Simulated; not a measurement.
# CCSD/STO-3G run of CH2Se (methaneselone)

What is the electronic atomisation energy of CH2Se (methaneselone) at CCSD/STO-3G? 

The results are computed with an electronic-structure code.

60 further runs of the same task are left out: 1 that didn't finish, 59 set aside as unsound or not needed.

### 1 The structure to begin with

CH2Se has 4 atoms, charge 0, and is taken as a singlet. SMILES: `C=[Se]`. The shape is that of a PBE0-D4/def2-TZVP optimisation.

Bond lengths: C1–Se2 1.741 Å, C1–H3 1.087 Å, C1–H4 1.087 Å. Angles: Se2–C1–H3 121.8°, Se2–C1–H4 121.8°, H3–C1–H4 116.4°.

### 2 A single-point energy at CCSD/STO-3G

Contents of input.yaml:

```yaml
crystal:
  periodic: [false, false, false]
  atoms:
    - {symbol: C, position_ang: [-0.129440, -0.027430, -0.068180]}
    - {symbol: Se, position_ang: [1.384110, 0.293380, 0.729180]}
    - {symbol: H, position_ang: [-0.586530, -1.013730, -0.053570]}
    - {symbol: H, position_ang: [-0.668140, 0.747780, -0.607410]}
basis:
  gaussian:
    orbitals: STO-3G
correlation:
  method: ccsd
  frozen_orbitals: {C: 1, H: 0, Se: 9}
accuracy: high
scf:
  omitted_lower_state_checks: [cluster_reference, increment]
```

Run with:

```sh
$ dft run input.yaml --threads 1 --pin off --max-ram 3480MiB --events-out events.jsonl --progress --plain --runs-dir runs
```

Log:

```text
Warning: RAYON_NUM_THREADS=1 ignored (pool sized by the plan → 1); use --threads N
[... 11 lines left out ...]
10 core orbitals not correlated: weight in the atoms' cores, before any rotation towards them, 1.000 or more for the frozen orbitals, at most 0.000 for the correlated occupied ones
[... 20 lines left out ...]
Total energy: -65638.74078947 eV, -2412.1792324767 hartree
Checks for a lower state left out: cluster_reference, increment
```

Wall time 0.26 s (1 thread of Arm Neoverse V1, shared host).

### 3 The C atom at the same level

Contents of job.yaml:

```yaml
crystal:
  periodic: [false, false, false]
  atoms:
    - symbol: C
      position_ang: [0.000000, 0.000000, 0.000000]
basis:
  gaussian:
    orbitals: STO-3G
accuracy: high
magnetization:
  spin_polarized: true
  initial_magnetization: 2
correlation:
  method: ccsd
  frozen_orbitals: {C: 1}
scf:
  omitted_lower_state_checks: [cluster_reference, increment]
```

Run the same way, it converges to -37.21862 Eh (log not shown).

### 4 The H atom: the energy at UHF/STO-3G

Contents of in.yaml:

```yaml
crystal:
  periodic: [false, false, false]
  atoms:
    - symbol: H
      position_ang: [0.000000, 0.000000, 0.000000]
basis:
  gaussian: {orbitals: STO-3G}
magnetization: {spin_polarized: true, initial_magnetization: 1}
hamiltonian: {xc: hf}
accuracy: high
```

Run the same way, it converges to -0.46658 Eh (log not shown).

### 5 The Se atom, same level

Contents of molecule.yaml:

```yaml
crystal:
  periodic: [false, false, false]
  atoms:
    - {symbol: Se, position_ang: [0.000000, 0.000000, 0.000000]}
basis:
  gaussian: {orbitals: STO-3G}
magnetization: {spin_polarized: true, initial_magnetization: 2}
correlation: {method: ccsd, frozen_orbitals: {Se: 9}}
accuracy: high
scf: {omitted_lower_state_checks: [cluster_reference, increment]}
```

Run with:

```sh
$ dft run molecule.yaml --threads 1 --pin off --max-ram 3480MiB --events-out events.jsonl --progress --plain --runs-dir runs
```

Log:

```text
Warning: RAYON_NUM_THREADS=1 ignored (pool sized by the plan → 1); use --threads N
Functional definition: HF
  name "HF"
  exchange = exact_x
  correlation = 0
these checks for a lower state are left out or cut short: cluster_reference, increment
138 factors; integrals over basis functions are off by at most 4.8e-9 eV
mean field evaluation 1: about -64586.9540 eV, gradient 5.8e-1 eV
mean field evaluation 2: about -64586.9688 eV, gradient 5.8e-1 eV
mean field evaluation 4: about -64586.9693 eV, gradient 2.0e-6 eV
mean field evaluation 8: about -64586.9684 eV, gradient 7.3e-1 eV
mean field evaluation 16: about -64586.9693 eV, gradient 2.9e-4 eV
mean field -64586.96930127 eV, -2373.5273432013 hartree, gradient 5.8e-9 eV, S^2 2.000000; 3 other end points of the search recorded, 0 dependent functions left out
9 core orbitals not correlated: weight in the atoms' cores, before any rotation towards them, 1.000 or more for the frozen orbitals, at most 0.000 for the correlated occupied ones
reference -64586.96930127 eV, -2373.5273432013 hartree; 9, 7 occupied and 0, 2 virtual orbitals, 138 factors
second order -0.00029988 eV of doubles, 0.00000000 eV of singles
cycle   1  -0.00031619 eV  change   -1.6e-5 eV  update   9.5e-5
cycle   2  -0.00031713 eV  change   -9.4e-7 eV  update   5.2e-6
cycle   3  -0.00031713 eV  change  -1.2e-11 eV  update   3.5e-8
cycle   4  -0.00031713 eV  change  -6.1e-12 eV  update  5.7e-11
cycle   5  -0.00031713 eV  change  -9.6e-12 eV  update  6.3e-11
Total energy: -64586.96961839 eV, -2373.5273548555 hartree
Checks for a lower state left out: cluster_reference, increment
```

Wall time 0.12 s (1 thread of Arm Neoverse V1, shared host).

### 6 Outcome

Level: CCSD/STO-3G, 10 core orbitals frozen.

```
                                              quantity           value
                                molecule: total energy  -2412.17923 Eh
molecule: correlation energy (10 core orbitals frozen)      -128.3 mEh
                               molecule: T1 diagnostic           0.012
                                  C atom: total energy    -37.21862 Eh
    C atom: correlation energy (1 core orbital frozen)       -20.2 mEh
             C atom: ⟨S²⟩ of the reference determinant           2.000
                                 C atom: T1 diagnostic           0.000
                                  H atom: total energy     -0.46658 Eh
                                          H atom: ⟨S²⟩           0.750
                                 Se atom: total energy  -2373.52735 Eh
  Se atom: correlation energy (9 core orbitals frozen)         0.0 mEh
            Se atom: ⟨S²⟩ of the reference determinant           2.000
                                Se atom: T1 diagnostic           0.000
                         electronic atomisation energy       13.608 eV
```

What this shows: Taking the molecule apart into free atoms costs 13.61 eV (314 kcal/mol), before zero-point energy and without spin-orbit coupling. In a minimal basis such a difference can be off by several eV, whatever the method. The restricted solution (molecule) is unstable to spin breaking: an unrestricted one lies lower.
